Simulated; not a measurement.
# C2H8BN (SMILES BN(C)C) at PBE-QIDH/cc-pVDZ

Aim: the vertical ionisation energy of C2H8BN at PBE-QIDH/cc-pVDZ, from 2 runs. 

Program for the calculation: unnamed code.

76 further runs of the same task are left out: 76 set aside as unsound or not needed. Runs told in other sessions of the task aren't counted.

**1. The system as given**

The species is C2H8BN (12 atoms), meant as a singlet with charge 0. SMILES: `BN(C)C`. The coordinates come from a PBE0-D4/def2-TZVP relaxation.

Bond lengths: B1–N2 1.385 Å, N2–C3 1.445 Å, N2–C4 1.445 Å, B1–H5 1.198 Å, B1–H6 1.198 Å, C3–H7 1.096 Å, C3–H8 1.088 Å, C3–H9 1.096 Å, C4–H10 1.096 Å, C4–H11 1.088 Å, C4–H12 1.096 Å. Some angles: B1–N2–C3 123.4°, B1–N2–C4 123.4°, C3–N2–C4 113.1°, N2–B1–H5 118.9°, N2–B1–H6 118.9°, N2–C3–H7 110.9°, N2–C3–H8 109.9°, N2–C3–H9 110.9°, N2–C4–H10 110.9°, N2–C4–H11 109.9°.

**2. A single-point energy at PBE-QIDH/cc-pVDZ**

File job.yaml:

```yaml
crystal:
  periodic: [false, false, false]
  atoms:
    - {symbol: B, position_ang: [-0.114400, 1.570600, 0.019700]}
    - {symbol: "N", position_ang: [-0.008500, 0.190000, 0.004900]}
    - {symbol: C, position_ang: [-0.578000, -0.663300, 1.022900]}
    - {symbol: C, position_ang: [0.682700, -0.544600, -1.030100]}
    - {symbol: H, position_ang: [0.389000, 2.200100, -0.866100]}
    - {symbol: H, position_ang: [-0.706400, 2.097000, 0.918000]}
    - {symbol: H, position_ang: [-1.301000, -1.362400, 0.586800]}
    - {symbol: H, position_ang: [-1.083500, -0.057600, 1.772800]}
    - {symbol: H, position_ang: [0.201000, -1.257500, 1.514800]}
    - {symbol: H, position_ang: [0.002400, -1.239300, -1.536500]}
    - {symbol: H, position_ang: [1.089600, 0.147000, -1.765500]}
    - {symbol: H, position_ang: [1.504000, -1.135200, -0.607700]}
basis:
  gaussian:
    orbitals: cc-pVDZ
hamiltonian:
  xc: {name: PBE-QIDH}
correlation:
  frozen_orbitals: {B: 1, C: 1, H: 0, "N": 1}
accuracy: high
output: {orbitals: {seedname: orbitals}}
```

Started as:

```console
$ dft run job.yaml --threads 1 --pin off --max-ram 3480MiB --events-out events.jsonl --progress --plain --runs-dir runs
```

What it wrote:

```text
Warning: RAYON_NUM_THREADS=1 ignored (pool sized by the plan → 1); use --threads N
Functional definition: PBE-QIDH
  name "PBE-QIDH"
  parameter a = 3^(-1/3)
  parameter c = 1/3
  exchange = (1 - a)*pbe_x + a*exact_x
  correlation = (1 - c)*pbe_c + c*(mp2_os + mp2_ss)
2404 factors; integrals over basis functions are off by at most 3.4e-9 eV
mean field evaluation 1: about -4356.5611 eV, gradient 2.9e1 eV
mean field evaluation 2: about -4356.5586 eV, gradient 2.9e1 eV
mean field evaluation 4: about -4358.6703 eV, gradient 4.5e0 eV
mean field evaluation 8: about -4358.7129 eV, gradient 3.4e-2 eV
mean field evaluation 16: about -4358.7129 eV, gradient 1.2e-6 eV
mean field -4358.71288070 eV, -160.1797439239 hartree, gradient 2.3e-8 eV, S^2 0.000000; 0 other end points of the search recorded, 0 dependent functions left out
4 core orbitals not correlated: weight in the atoms' cores, before any rotation towards them, 1.000 or more for the frozen orbitals, at most 0.000 for the correlated occupied ones
reference -4358.71288172 eV, -160.1797439617 hartree; 12, 12 occupied and 80, 80 virtual orbitals, 2404 factors
second order -16.99270370 eV of doubles, -0.00000000 eV of singles
Total energy: -4364.37711629 eV, -160.3879007427 hartree
```

Wall time 11 s (1 thread of Arm Neoverse V1, shared host); peak memory 0.33 GiB.

**3. The doublet cation at the same level**

File run.yaml:

```yaml
crystal:
  periodic: [false, false, false]
  atoms:
    - symbol: B
      position_ang: [-0.114400, 1.570600, 0.019700]
    - symbol: N
      position_ang: [-0.008500, 0.190000, 0.004900]
    - symbol: C
      position_ang: [-0.578000, -0.663300, 1.022900]
    - symbol: C
      position_ang: [0.682700, -0.544600, -1.030100]
    - symbol: H
      position_ang: [0.389000, 2.200100, -0.866100]
    - symbol: H
      position_ang: [-0.706400, 2.097000, 0.918000]
    - symbol: H
      position_ang: [-1.301000, -1.362400, 0.586800]
    - symbol: H
      position_ang: [-1.083500, -0.057600, 1.772800]
    - symbol: H
      position_ang: [0.201000, -1.257500, 1.514800]
    - symbol: H
      position_ang: [0.002400, -1.239300, -1.536500]
    - symbol: H
      position_ang: [1.089600, 0.147000, -1.765500]
    - symbol: H
      position_ang: [1.504000, -1.135200, -0.607700]
basis:
  gaussian: {orbitals: cc-pVDZ}
correlation: {frozen_orbitals: {B: 1, C: 1, H: 0, "N": 1}}
total_charge: 1
output: {orbitals: {seedname: orbitals}}
hamiltonian: {xc: {name: PBE-QIDH}}
accuracy: high
magnetization: {spin_polarized: true, initial_magnetization: 1}
```

Started as:

```console
$ dft run run.yaml --threads 1 --pin off --max-ram 3480MiB --events-out events.jsonl --progress --plain --runs-dir runs
```

What it wrote:

```text
Warning: RAYON_NUM_THREADS=1 ignored (pool sized by the plan → 1); use --threads N
[... 6 set-up lines as earlier in the session ...]
2404 factors; integrals over basis functions are off by at most 3.4e-9 eV
mean field evaluation 1: about -4339.7069 eV, gradient 3.9e1 eV
mean field evaluation 2: about -4339.8562 eV, gradient 3.9e1 eV
mean field evaluation 4: about -4348.8199 eV, gradient 9.2e0 eV
mean field evaluation 8: about -4349.6223 eV, gradient 5.9e-1 eV
mean field evaluation 16: about -4349.6291 eV, gradient 1.1e-3 eV
mean field evaluation 32: about -4345.5774 eV, gradient 2.7e1 eV
mean field -4349.62911096 eV, -159.8459215432 hartree, gradient 3.7e-8 eV, S^2 0.758360; 1 other end points of the search recorded, 0 dependent functions left out
4 core orbitals not correlated: weight in the atoms' cores, before any rotation towards them, 1.000 or more for the frozen orbitals, at most 0.000 for the correlated occupied ones
reference -4349.62911206 eV, -159.8459215837 hartree; 12, 11 occupied and 80, 81 virtual orbitals, 2404 factors
second order -15.48167808 eV of doubles, -0.00000000 eV of singles
Total energy: -4354.78967142 eV, -160.0355686423 hartree
```

It took 21 s on 1 thread of Arm Neoverse V1, shared host; peak memory 0.45 GiB.

**4. What came out**

At PBE-QIDH/cc-pVDZ, 4 core orbitals frozen:

```
                                                                quantity          value
                                            singlet C2H8BN: total energy  -160.38790 Eh
                       singlet C2H8BN: HOMO energy (SCF part's orbitals)       -9.32 eV
                       singlet C2H8BN: LUMO energy (SCF part's orbitals)        2.43 eV
                     singlet C2H8BN: HOMO–LUMO gap (SCF part's orbitals)       11.75 eV
                                            doublet cation: total energy  -160.03557 Eh
doublet cation: HOMO energy (SCF part's orbitals) (highest over α and β)      -17.36 eV
 doublet cation: LUMO energy (SCF part's orbitals) (lowest over α and β)       -8.96 eV
                                                    doublet cation: ⟨S²⟩          0.758
                      vertical ionisation energy (to the doublet cation)       9.587 eV
```

In words: The vertical ionisation energy comes to 9.59 eV (925 kJ/mol). −ε(HOMO) before ionisation, 9.32 eV, is 0.27 eV below this ionisation energy.
